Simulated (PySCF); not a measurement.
# B2ClH7P2: core binding energies at several levels of theory

How much do the core binding energies of B2ClH7P2 (`Cl[BH-]1[PH2+][BH2-][PH2+]1`) depend on the level of theory, and what does each level cost?

Programs: PySCF 2.14.0, with density-fitted response routines of our own. Each step states its level of theory. These are calculated values for one molecule in the gas phase, unless marked as measured. Atoms count from 0, in the outputs and in this text.

## Step 1: The molecule as given

12 atoms, charge 0, multiplicity 1; geometry from: GFN2-xTB. The atoms were then displaced at random by about 0.01 Å, so the start is not that level's minimum.

Bonds of the start (Å): Cl0–B1 1.84, B1–P2 1.96, P2–B3 1.92, B3–P4 1.99, P4–B1 1.96, B1–H5 1.18, P2–H6 1.40, P2–H7 1.42, B3–H8 1.16, B3–H9 1.19, P4–H10 1.38, P4–H11 1.39.

## Step 2: Relaxing the molecule at PBE0-D3(BJ)/def2-SVP

The job: settings as JSON, then the geometry in Å.

```
{"job": {"xc": "PBE0", "basis": "def2-SVP", "d3": "d3bj", "grid": 1, "shake": 0.01, "kind": "geom"}, "charge": 0, "multiplicity": 1}
Cl    -0.174710    -2.863040     0.111670
B      0.015040    -1.201630    -0.658300
P      1.290740    -0.047670     0.278920
B      0.100760     1.460300     0.175290
P     -1.335770     0.117440    -0.114860
H      0.187190    -1.227550    -1.828830
H      1.522800    -0.521240     1.572840
H      2.662180     0.029450    -0.091520
H      0.251790     2.044860    -0.819450
H     -0.033660     2.125600     1.154360
H     -2.485650     0.350190    -0.848790
H     -1.961040    -0.294980     1.059650
```

Launch:

```
$ OMP_NUM_THREADS=1 python probes_run.py task.json out
```

The driver reads the jobs from task.json and runs them one after another.

The log of the run:

```text
step   0  E = -1195.99195123  max force = 0.022724
step   1  E = -1195.99907828  max force = 0.007207
step   2  E = -1195.99937680  max force = 0.002647
step   3  E = -1195.99946417  max force = 0.001633
step   4  E = -1195.99949903  max force = 0.001727
step   5  E = -1195.99954499  max force = 0.002070
step   6  E = -1195.99956810  max force = 0.001140
step   7  E = -1195.99958116  max force = 0.000345
optimisation converged
```

Run time: 39 s. Hardware: 1 thread of Arm Neoverse V2, shared host; peak memory 0.52 GiB.

Relaxation path:

```
step  energy from step 0 (eV)  largest force component (eV/Å)
   0                   0.0000                          1.1685
   1                  -0.1939                          0.3706
   2                  -0.2021                          0.1361
   3                  -0.2044                          0.0840
   4                  -0.2054                          0.0888
   5                  -0.2066                          0.1064
   6                  -0.2073                          0.0586
   7                  -0.2076                          0.0177
```

Distances of close pairs at the start and the end, largest changes first:

```
  bond  before (Å)  after (Å)  change (Å)
 B3–H8       1.164      1.217      +0.053
 P2–B3       1.924      1.972      +0.048
 B1–H5       1.183      1.219      +0.035
P4–H10       1.384      1.416      +0.032
Cl0–B1       1.841      1.810      -0.031
 B1–P2       1.959      1.982      +0.023
P4–H11       1.393      1.415      +0.022
 B1–P4       1.965      1.983      +0.019
```

The next job starts from the end point, and lists it.

```csv
at the end point,value
point group (found at 0.08 Å tolerance),Cs
"rotational constants (GHz, main isotopes)","3.466, 1.671, 1.201"
dipole moment (D),1.52
```

## Step 3: Core-electron binding energies: SCAN, X2C

The job: settings as JSON, then the geometry in Å.

```
{"job": {"kind": "xps"}, "charge": 0, "multiplicity": 1}
Cl    -0.075390    -2.997127    -0.145387
B      0.023716    -1.244240    -0.586073
P      1.327165    -0.038752     0.295550
B      0.032708     1.445175     0.192125
P     -1.349725     0.048687     0.026300
H      0.147375    -0.991982    -1.771936
H      1.648185    -0.434114     1.616321
H      2.613108     0.102996    -0.279109
H      0.158039     1.937271    -0.913933
H     -0.036121     2.212284     1.123882
H     -2.475430     0.269744    -0.803390
H     -1.964372    -0.312381     1.249157
```

With the program's defaults for keys left out, this is: delta-SCF UKS SCAN, pcX-2 on the ionised atom, pcseg-1 elsewhere, spin-free X2C.

The log of the run:

```text
ground state, core basis on atom 0 (Cl), 159 functions
  cycle   1  E = -1199.75255299  |g| = 3.76e-01
  cycle   2  E = -1199.72159396  |g| = 4.93e-01
  cycle   3  E = -1199.80076282  |g| = 5.28e-02
  cycle   4  E = -1199.80119697  |g| = 4.21e-02
  cycle   5  E = -1199.80161455  |g| = 5.60e-03
  cycle   6  E = -1199.80162730  |g| = 2.42e-03
  cycle   7  E = -1199.80162736  |g| = 7.39e-04
  cycle   8  E = -1199.80162796  |g| = 1.34e-04
  E(ground) = -1199.83513427 Eh
hole in Cl 1s of atom 0
  cycle   1  E = -1094.62957983  |g| = 5.47e+00
  cycle   2  E = -1094.93948852  |g| = 2.22e+00
  cycle   3  E = -1095.45745107  |g| = 8.53e-01
  cycle   4  E = -1095.80473726  |g| = 3.21e-01
  cycle   5  E = -1095.86451310  |g| = 1.36e-01
  cycle   6  E = -1095.87525682  |g| = 2.61e-02
  cycle   7  E = -1095.87545837  |g| = 1.50e-02
  cycle   8  E = -1095.87559027  |g| = 3.35e-03
  cycle   9  E = -1095.87559838  |g| = 1.06e-03
  cycle  10  E = -1095.87559968  |g| = 2.28e-04
  E(ion) = -1095.91818702 Eh   <S^2> = 0.7521   hole on atom = 1.000   binding energy = 2827.724 eV
hole in Cl 2p of atom 0
  cycle   1  E = -1191.76543659  |g| = 1.70e+00
  cycle   2  E = -1191.65233381  |g| = 1.32e+00
  cycle   3  E = -1192.14722926  |g| = 3.41e-01
  cycle   4  E = -1192.21134267  |g| = 1.76e-01
  cycle   5  E = -1192.23100007  |g| = 4.60e-02
  cycle   6  E = -1192.23196270  |g| = 1.36e-02
  cycle   7  E = -1192.23205378  |g| = 5.10e-03
  cycle   8  E = -1192.23206931  |g| = 1.33e-03
  cycle   9  E = -1192.23207007  |g| = 2.34e-04
  E(ion) = -1192.27517893 Eh   <S^2> = 0.7516   hole on atom = 1.001   binding energy = 205.717 eV
  2p3/2 = 205.133 eV   2p1/2 = 206.787 eV
ground state, core basis on atom 1 (B), 148 functions
  cycle   1  E = -1199.60916325  |g| = 5.27e-02
  cycle   2  E = -1199.60868398  |g| = 4.97e-02
  cycle   3  E = -1199.60931920  |g| = 2.09e-02
  cycle   4  E = -1199.60945830  |g| = 2.35e-03
  cycle   5  E = -1199.60945807  |g| = 3.84e-04
  E(ground) = -1199.66101532 Eh
hole in B 1s of atom 1
  cycle   1  E = -1191.97044102  |g| = 1.19e+00
  cycle   2  E = -1190.66474739  |g| = 1.93e+00
  cycle   3  E = -1192.35292253  |g| = 3.19e-01
  cycle   4  E = -1192.40218916  |g| = 1.32e-01
  cycle   5  E = -1192.41185403  |g| = 3.29e-02
  cycle   6  E = -1192.41257447  |g| = 9.83e-03
  cycle   7  E = -1192.41265288  |g| = 4.93e-03
  cycle   8  E = -1192.41267073  |g| = 2.52e-03
  cycle   9  E = -1192.41267951  |g| = 1.25e-03
  cycle  10  E = -1192.41268174  |g| = 4.53e-04
  E(ion) = -1192.46371499 Eh   <S^2> = 0.7837   hole on atom = 1.000   binding energy = 195.849 eV
ground state, core basis on atom 2 (P), 159 functions
  cycle   1  E = -1199.73139511  |g| = 3.39e-01
  cycle   2  E = -1199.73120280  |g| = 3.92e-02
  cycle   3  E = -1199.73048509  |g| = 6.12e-02
  cycle   4  E = -1199.73167792  |g| = 3.75e-03
  cycle   5  E = -1199.73168142  |g| = 2.28e-03
  cycle   6  E = -1199.73168377  |g| = 2.22e-04
  E(ground) = -1199.75155913 Eh
hole in P 1s of atom 2
  cycle   1  E = -1119.53359712  |g| = 4.72e+00
  cycle   2  E = -1117.57362341  |g| = 2.82e+00
  cycle   3  E = -1116.65607172  |g| = 2.18e+00
  cycle   4  E = -1120.59732919  |g| = 3.89e-01
  cycle   5  E = -1120.57495296  |g| = 4.21e-01
  cycle   6  E = -1120.69032775  |g| = 5.14e-02
  cycle   7  E = -1120.69129620  |g| = 3.37e-02
  cycle   8  E = -1120.69201882  |g| = 4.83e-03
  cycle   9  E = -1120.69203458  |g| = 1.43e-03
  cycle  10  E = -1120.69203431  |g| = 5.70e-04
  cycle  11  E = -1120.69203635  |g| = 1.65e-04
  E(ion) = -1120.71181830 Eh   <S^2> = 0.7520   hole on atom = 1.000   binding energy = 2150.781 eV
hole in P 2p of atom 2
  cycle   1  E = -1194.27009487  |g| = 1.39e+00
  cycle   2  E = -1192.71135524  |g| = 1.96e+00
  cycle   3  E = -1194.45340537  |g| = 5.34e-01
  cycle   4  E = -1194.65580960  |g| = 1.54e-01
  cycle   5  E = -1194.66640472  |g| = 7.56e-02
  cycle   6  E = -1194.66995441  |g| = 2.44e-02
  cycle   7  E = -1194.67029087  |g| = 8.19e-03
  cycle   8  E = -1194.67033002  |g| = 2.88e-03
  cycle   9  E = -1194.67033565  |g| = 1.05e-03
  cycle  10  E = -1194.67033815  |g| = 4.62e-04
  E(ion) = -1194.70002166 Eh   <S^2> = 0.7541   hole on atom = 1.002   binding energy = 137.459 eV
  2p3/2 = 137.220 eV   2p1/2 = 138.111 eV
ground state, core basis on atom 3 (B), 148 functions
  cycle   1  E = -1199.60729889  |g| = 5.92e-02
  cycle   2  E = -1199.60687893  |g| = 5.25e-02
  cycle   3  E = -1199.60770260  |g| = 1.71e-02
  cycle   4  E = -1199.60779596  |g| = 4.60e-03
  cycle   5  E = -1199.60780480  |g| = 8.53e-04
  cycle   6  E = -1199.60780467  |g| = 2.00e-04
  E(ground) = -1199.65930375 Eh
hole in B 1s of atom 3
  cycle   1  E = -1192.01549823  |g| = 1.18e+00
  cycle   2  E = -1190.04175917  |g| = 2.15e+00
  cycle   3  E = -1192.36075297  |g| = 3.50e-01
  cycle   4  E = -1192.41245399  |g| = 2.41e-01
  cycle   5  E = -1192.45184704  |g| = 5.53e-02
  cycle   6  E = -1192.45348663  |g| = 2.01e-02
  cycle   7  E = -1192.45373136  |g| = 8.28e-03
  cycle   8  E = -1192.45378522  |g| = 2.56e-03
  cycle   9  E = -1192.45379622  |g| = 1.42e-03
  cycle  10  E = -1192.45379946  |g| = 5.55e-04
  cycle  11  E = -1192.45379816  |g| = 1.26e-04
  E(ion) = -1192.50690575 Eh   <S^2> = 0.7811   hole on atom = 1.000   binding energy = 194.627 eV
```

It took 33 s on 1 thread of Arm Neoverse V2, shared host; peak memory 0.55 GiB.

The holes in one table. −ε is the ground-state orbital energy:

```csv
hole,stands for,environment,ΔSCF (eV; 2p as the shell's mean),−ε (eV),⟨S²⟩
Cl1s on Cl0,Cl0,chlorine bonded to B,2827.72,2762.8,0.752
Cl2p on Cl0,Cl0,chlorine bonded to B,205.68,192.7,0.752
B1s on B1,B1,"boron bonded to Cl, 2 P, H, in a 4-membered ring",195.85,180.9,0.784
P1s on P2,"P2, P4","phosphorus bonded to 2 B, 2 H, in a 4-membered ring",2150.78,2093.8,0.752
P2p on P2,"P2, P4","phosphorus bonded to 2 B, 2 H, in a 4-membered ring",137.52,126.8,0.754
B1s on B3,B3,"boron bonded to 2 P, 2 H, in a 4-membered ring",194.63,179.7,0.781
```

Each hole run stands for the others of its class of like atoms.

With the spin-orbit splitting: Cl0 2p3/2 205.13, 2p1/2 206.79 eV; P2 2p3/2 137.22, 2p1/2 138.11 eV. The table gives each 2p level as the mean over the whole 2p shell (two parts 2p3/2, one part 2p1/2), which differs a little from the single hole in the log.

## Step 4: X-ray photoelectron lines: B3LYP, X2C

Same as in step 3 but for these lines:

```diff
@@ -1,2 +1,2 @@
-{"job": {"kind": "xps"}, "charge": 0, "multiplicity": 1}
+{"job": {"kind": "xps", "xc": "B3LYP"}, "charge": 0, "multiplicity": 1}
 Cl    -0.075390    -2.997127    -0.145387
```

Level: delta-SCF UKS B3LYP, pcX-2 on the ionised atom, pcseg-1 elsewhere, spin-free X2C.

The log of the run:

```text
ground state, core basis on atom 0 (Cl), 159 functions
  cycle   1  E = -1199.77106359  |g| = 3.63e-01
  cycle   2  E = -1199.76603362  |g| = 4.03e-01
  cycle   3  E = -1199.81812336  |g| = 2.98e-02
  cycle   4  E = -1199.81826429  |g| = 2.22e-02
  cycle   5  E = -1199.81839535  |g| = 3.88e-03
  cycle   6  E = -1199.81840101  |g| = 1.15e-03
  cycle   7  E = -1199.81839972  |g| = 2.57e-04
  E(ground) = -1199.81841116 Eh
hole in Cl 1s of atom 0
  cycle   1  E = -1094.73994833  |g| = 5.52e+00
  cycle   2  E = -1095.29785510  |g| = 2.11e+00
  cycle   3  E = -1095.82030612  |g| = 6.23e-01
  cycle   4  E = -1095.96480033  |g| = 2.01e-01
  cycle   5  E = -1095.98776483  |g| = 7.16e-02
  cycle   6  E = -1095.99080412  |g| = 7.40e-03
  cycle   7  E = -1095.99082341  |g| = 4.44e-03
  cycle   8  E = -1095.99083676  |g| = 5.40e-04
  cycle   9  E = -1095.99083698  |g| = 1.53e-04
  E(ion) = -1095.99080482 Eh   <S^2> = 0.7511   hole on atom = 1.000   binding energy = 2825.293 eV
hole in Cl 2p of atom 0
  cycle   1  E = -1191.80601359  |g| = 1.66e+00
  cycle   2  E = -1191.88594332  |g| = 1.19e+00
  cycle   3  E = -1192.24910769  |g| = 1.80e-01
  cycle   4  E = -1192.26361788  |g| = 1.07e-01
  cycle   5  E = -1192.27114434  |g| = 2.14e-02
  cycle   6  E = -1192.27135155  |g| = 4.59e-03
  cycle   7  E = -1192.27136406  |g| = 9.90e-04
  cycle   8  E = -1192.27136526  |g| = 3.98e-04
  E(ion) = -1192.27132910 Eh   <S^2> = 0.7519   hole on atom = 1.001   binding energy = 205.367 eV
  2p3/2 = 204.716 eV   2p1/2 = 206.367 eV
ground state, core basis on atom 1 (B), 148 functions
  cycle   1  E = -1199.62820700  |g| = 3.30e-02
  cycle   2  E = -1199.62817902  |g| = 1.59e-02
  cycle   3  E = -1199.62820258  |g| = 1.33e-02
  cycle   4  E = -1199.62825942  |g| = 1.02e-03
  cycle   5  E = -1199.62825917  |g| = 1.50e-04
  E(ground) = -1199.62804809 Eh
hole in B 1s of atom 1
  cycle   1  E = -1191.97453123  |g| = 1.19e+00
  cycle   2  E = -1190.97465797  |g| = 1.79e+00
  cycle   3  E = -1192.38378607  |g| = 2.75e-01
  cycle   4  E = -1192.42111300  |g| = 9.53e-02
  cycle   5  E = -1192.42611673  |g| = 2.24e-02
  cycle   6  E = -1192.42644848  |g| = 4.27e-03
  cycle   7  E = -1192.42646226  |g| = 1.75e-03
  cycle   8  E = -1192.42646591  |g| = 8.95e-04
  cycle   9  E = -1192.42646962  |g| = 4.27e-04
  E(ion) = -1192.42623932 Eh   <S^2> = 0.7637   hole on atom = 1.000   binding energy = 195.971 eV
ground state, core basis on atom 2 (P), 159 functions
  cycle   1  E = -1199.73021171  |g| = 1.92e-01
  cycle   2  E = -1199.73028021  |g| = 3.71e-02
  cycle   3  E = -1199.73030940  |g| = 2.37e-02
  cycle   4  E = -1199.73041547  |g| = 4.21e-03
  cycle   5  E = -1199.73041905  |g| = 4.80e-04
  E(ground) = -1199.73028935 Eh
hole in P 1s of atom 2
  cycle   1  E = -1119.60330713  |g| = 4.76e+00
  cycle   2  E = -1119.05910314  |g| = 2.48e+00
  cycle   3  E = -1119.84466821  |g| = 1.17e+00
  cycle   4  E = -1120.70965204  |g| = 2.72e-01
  cycle   5  E = -1120.75163600  |g| = 7.94e-02
  cycle   6  E = -1120.75512764  |g| = 3.19e-02
  cycle   7  E = -1120.75573236  |g| = 6.91e-03
  cycle   8  E = -1120.75575960  |g| = 2.07e-03
  cycle   9  E = -1120.75576247  |g| = 4.02e-04
  E(ion) = -1120.75564424 Eh   <S^2> = 0.7518   hole on atom = 1.000   binding energy = 2149.010 eV
hole in P 2p of atom 2
  cycle   1  E = -1194.29367520  |g| = 1.38e+00
  cycle   2  E = -1193.95523296  |g| = 1.36e+00
  cycle   3  E = -1194.62299779  |g| = 3.00e-01
  cycle   4  E = -1194.67993790  |g| = 9.54e-02
  cycle   5  E = -1194.68454673  |g| = 4.29e-02
  cycle   6  E = -1194.68566760  |g| = 6.13e-03
  cycle   7  E = -1194.68569028  |g| = 1.35e-03
  cycle   8  E = -1194.68569187  |g| = 4.51e-04
  E(ion) = -1194.68556926 Eh   <S^2> = 0.7528   hole on atom = 1.002   binding energy = 137.274 eV
  2p3/2 = 137.029 eV   2p1/2 = 137.914 eV
ground state, core basis on atom 3 (B), 148 functions
  cycle   1  E = -1199.62684748  |g| = 3.30e-02
  cycle   2  E = -1199.62684084  |g| = 1.28e-02
  cycle   3  E = -1199.62685517  |g| = 1.07e-02
  cycle   4  E = -1199.62689183  |g| = 1.08e-03
  cycle   5  E = -1199.62689482  |g| = 1.88e-04
  E(ground) = -1199.62709088 Eh
hole in B 1s of atom 3
  cycle   1  E = -1192.02073290  |g| = 1.18e+00
  cycle   2  E = -1191.13131458  |g| = 1.66e+00
  cycle   3  E = -1192.42108024  |g| = 2.71e-01
  cycle   4  E = -1192.46093412  |g| = 1.03e-01
  cycle   5  E = -1192.46755886  |g| = 2.80e-02
  cycle   6  E = -1192.46801772  |g| = 5.51e-03
  cycle   7  E = -1192.46803835  |g| = 2.60e-03
  cycle   8  E = -1192.46804388  |g| = 9.19e-04
  cycle   9  E = -1192.46806263  |g| = 1.19e-03
  cycle  10  E = -1192.46805792  |g| = 7.20e-04
  cycle  11  E = -1192.46804629  |g| = 6.60e-04
  cycle  12  E = -1192.46804480  |g| = 5.49e-04
  cycle  13  E = -1192.46804543  |g| = 3.74e-04
  E(ion) = -1192.46823483 Eh   <S^2> = 0.7623   hole on atom = 1.000   binding energy = 194.802 eV
```

Wall time 43 s (1 thread of Arm Neoverse V2, shared host); peak memory 0.63 GiB.

The holes in one table. −ε is the ground-state orbital energy:

| hole | stands for | environment | ΔSCF (eV; 2p as the shell's mean) | −ε (eV) | ⟨S²⟩ |
| --- | --- | --- | --- | --- | --- |
| Cl1s on Cl0 | Cl0 | chlorine bonded to B | 2825.29 | 2771.2 | 0.751 |
| Cl2p on Cl0 | Cl0 | chlorine bonded to B | 205.27 | 195.4 | 0.752 |
| B1s on B1 | B1 | boron bonded to Cl, 2 P, H, in a 4-membered ring | 195.97 | 184.6 | 0.764 |
| P1s on P2 | P2, P4 | phosphorus bonded to 2 B, 2 H, in a 4-membered ring | 2149.01 | 2103.3 | 0.752 |
| P2p on P2 | P2, P4 | phosphorus bonded to 2 B, 2 H, in a 4-membered ring | 137.32 | 129.1 | 0.753 |
| B1s on B3 | B3 | boron bonded to 2 P, 2 H, in a 4-membered ring | 194.80 | 183.3 | 0.762 |

Each hole run stands for the others of its class of like atoms.

With the spin-orbit splitting: Cl0 2p3/2 204.72, 2p1/2 206.37 eV; P2 2p3/2 137.03, 2p1/2 137.91 eV. The table gives each 2p level as the mean over the whole 2p shell (two parts 2p3/2, one part 2p1/2), which differs a little from the single hole in the log.

## Step 5: Core-electron binding energies: PBE0, X2C

Same as in step 4 but for these lines:

```diff
@@ -1,2 +1,2 @@
-{"job": {"kind": "xps", "xc": "B3LYP"}, "charge": 0, "multiplicity": 1}
+{"job": {"kind": "xps", "xc": "PBE0"}, "charge": 0, "multiplicity": 1}
 Cl    -0.075390    -2.997127    -0.145387
```

Method: delta-SCF UKS PBE0, pcX-2 on the ionised atom, pcseg-1 elsewhere, spin-free X2C.

The log of the run:

```text
ground state, core basis on atom 0 (Cl), 159 functions
  cycle   1  E = -1199.23002679  |g| = 3.36e-01
  cycle   2  E = -1199.23410110  |g| = 3.40e-01
  cycle   3  E = -1199.27118823  |g| = 2.63e-02
  cycle   4  E = -1199.27130711  |g| = 1.86e-02
  cycle   5  E = -1199.27139788  |g| = 3.36e-03
  cycle   6  E = -1199.27140174  |g| = 1.02e-03
  cycle   7  E = -1199.27140327  |g| = 2.24e-04
  E(ground) = -1199.27128504 Eh
hole in Cl 1s of atom 0
  cycle   1  E = -1094.21461396  |g| = 5.51e+00
  cycle   2  E = -1094.88420424  |g| = 1.98e+00
  cycle   3  E = -1095.34983210  |g| = 5.23e-01
  cycle   4  E = -1095.44866470  |g| = 1.66e-01
  cycle   5  E = -1095.46468765  |g| = 5.40e-02
  cycle   6  E = -1095.46640050  |g| = 5.63e-03
  cycle   7  E = -1095.46641472  |g| = 3.22e-03
  cycle   8  E = -1095.46642114  |g| = 4.21e-04
  E(ion) = -1095.46626846 Eh   <S^2> = 0.7512   hole on atom = 1.000   binding energy = 2824.678 eV
hole in Cl 2p of atom 0
  cycle   1  E = -1191.26544211  |g| = 1.66e+00
  cycle   2  E = -1191.41273628  |g| = 1.10e+00
  cycle   3  E = -1191.71567059  |g| = 1.51e-01
  cycle   4  E = -1191.72568152  |g| = 9.00e-02
  cycle   5  E = -1191.73103730  |g| = 1.66e-02
  cycle   6  E = -1191.73116366  |g| = 3.58e-03
  cycle   7  E = -1191.73117082  |g| = 8.57e-04
  cycle   8  E = -1191.73117372  |g| = 3.52e-04
  E(ion) = -1191.73101419 Eh   <S^2> = 0.7523   hole on atom = 1.001   binding energy = 205.181 eV
  2p3/2 = 204.533 eV   2p1/2 = 206.179 eV
ground state, core basis on atom 1 (B), 148 functions
  cycle   1  E = -1199.08136716  |g| = 4.68e-02
  cycle   2  E = -1199.08132833  |g| = 2.04e-02
  cycle   3  E = -1199.08137123  |g| = 1.69e-02
  cycle   4  E = -1199.08145794  |g| = 1.36e-03
  cycle   5  E = -1199.08145869  |g| = 1.56e-04
  E(ground) = -1199.08135582 Eh
hole in B 1s of atom 1
  cycle   1  E = -1191.45134134  |g| = 1.19e+00
  cycle   2  E = -1190.64984658  |g| = 1.65e+00
  cycle   3  E = -1191.85820217  |g| = 2.74e-01
  cycle   4  E = -1191.89671755  |g| = 8.20e-02
  cycle   5  E = -1191.90047506  |g| = 1.88e-02
  cycle   6  E = -1191.90071182  |g| = 4.08e-03
  cycle   7  E = -1191.90072851  |g| = 1.86e-03
  cycle   8  E = -1191.90073489  |g| = 9.93e-04
  cycle   9  E = -1191.90073660  |g| = 3.25e-04
  E(ion) = -1191.90061245 Eh   <S^2> = 0.7709   hole on atom = 1.000   binding energy = 195.398 eV
ground state, core basis on atom 2 (P), 159 functions
  cycle   1  E = -1199.18245205  |g| = 2.42e-01
  cycle   2  E = -1199.18249507  |g| = 2.90e-02
  cycle   3  E = -1199.18248828  |g| = 2.28e-02
  cycle   4  E = -1199.18260389  |g| = 4.07e-03
  cycle   5  E = -1199.18260760  |g| = 7.40e-04
  cycle   6  E = -1199.18260782  |g| = 6.74e-05
  E(ground) = -1199.18258046 Eh
hole in P 1s of atom 2
  cycle   1  E = -1119.08131824  |g| = 4.76e+00
  cycle   2  E = -1119.13029401  |g| = 2.16e+00
  cycle   3  E = -1119.76603712  |g| = 8.71e-01
  cycle   4  E = -1120.19856826  |g| = 2.31e-01
  cycle   5  E = -1120.22975848  |g| = 6.83e-02
  cycle   6  E = -1120.23232674  |g| = 1.89e-02
  cycle   7  E = -1120.23254305  |g| = 3.79e-03
  cycle   8  E = -1120.23255213  |g| = 8.45e-04
  cycle   9  E = -1120.23255295  |g| = 2.82e-04
  E(ion) = -1120.23251930 Eh   <S^2> = 0.7519   hole on atom = 1.000   binding energy = 2148.341 eV
hole in P 2p of atom 2
  cycle   1  E = -1193.75454895  |g| = 1.37e+00
  cycle   2  E = -1193.57404031  |g| = 1.22e+00
  cycle   3  E = -1194.09969336  |g| = 2.58e-01
  cycle   4  E = -1194.14145301  |g| = 7.68e-02
  cycle   5  E = -1194.14452844  |g| = 3.37e-02
  cycle   6  E = -1194.14521747  |g| = 4.36e-03
  cycle   7  E = -1194.14523126  |g| = 1.05e-03
  cycle   8  E = -1194.14523158  |g| = 3.82e-04
  E(ion) = -1194.14519168 Eh   <S^2> = 0.7534   hole on atom = 1.002   binding energy = 137.074 eV
  2p3/2 = 136.827 eV   2p1/2 = 137.708 eV
ground state, core basis on atom 3 (B), 148 functions
  cycle   1  E = -1199.07906440  |g| = 4.49e-02
  cycle   2  E = -1199.07906430  |g| = 1.03e-02
  cycle   3  E = -1199.07906032  |g| = 1.06e-02
  cycle   4  E = -1199.07909714  |g| = 6.18e-04
  cycle   5  E = -1199.07909864  |g| = 1.53e-04
  E(ground) = -1199.07937870 Eh
hole in B 1s of atom 3
  cycle   1  E = -1191.49704149  |g| = 1.18e+00
  cycle   2  E = -1190.87373554  |g| = 1.48e+00
  cycle   3  E = -1191.90093476  |g| = 2.58e-01
  cycle   4  E = -1191.93885498  |g| = 7.25e-02
  cycle   5  E = -1191.94214551  |g| = 1.88e-02
  cycle   6  E = -1191.94236386  |g| = 3.60e-03
  cycle   7  E = -1191.94237892  |g| = 1.87e-03
  cycle   8  E = -1191.94238283  |g| = 1.09e-03
  cycle   9  E = -1191.94238548  |g| = 3.38e-04
  E(ion) = -1191.94266964 Eh   <S^2> = 0.7682   hole on atom = 1.000   binding energy = 194.200 eV
```

Run time: 41 s. Hardware: 1 thread of Arm Neoverse V2, shared host; peak memory 0.61 GiB.

Binding energies by hole, beside the orbital energy of the ground state; the difference holds orbital relaxation and, for a density functional, its self-interaction error:

```csv
hole,stands for,environment,ΔSCF (eV; 2p as the shell's mean),−ε (eV),⟨S²⟩
Cl1s on Cl0,Cl0,chlorine bonded to B,2824.68,2776.3,0.751
Cl2p on Cl0,Cl0,chlorine bonded to B,205.08,196.7,0.752
B1s on B1,B1,"boron bonded to Cl, 2 P, H, in a 4-membered ring",195.40,185.5,0.771
P1s on P2,"P2, P4","phosphorus bonded to 2 B, 2 H, in a 4-membered ring",2148.34,2107.5,0.752
P2p on P2,"P2, P4","phosphorus bonded to 2 B, 2 H, in a 4-membered ring",137.12,130.0,0.753
B1s on B3,B3,"boron bonded to 2 P, 2 H, in a 4-membered ring",194.20,184.2,0.768
```

Each hole run stands for the others of its class of like atoms.

With the spin-orbit splitting: Cl0 2p3/2 204.53, 2p1/2 206.18 eV; P2 2p3/2 136.83, 2p1/2 137.71 eV. The table gives each 2p level as the mean over the whole 2p shell (two parts 2p3/2, one part 2p1/2), which differs a little from the single hole in the log.

[end of part 1 of 3]
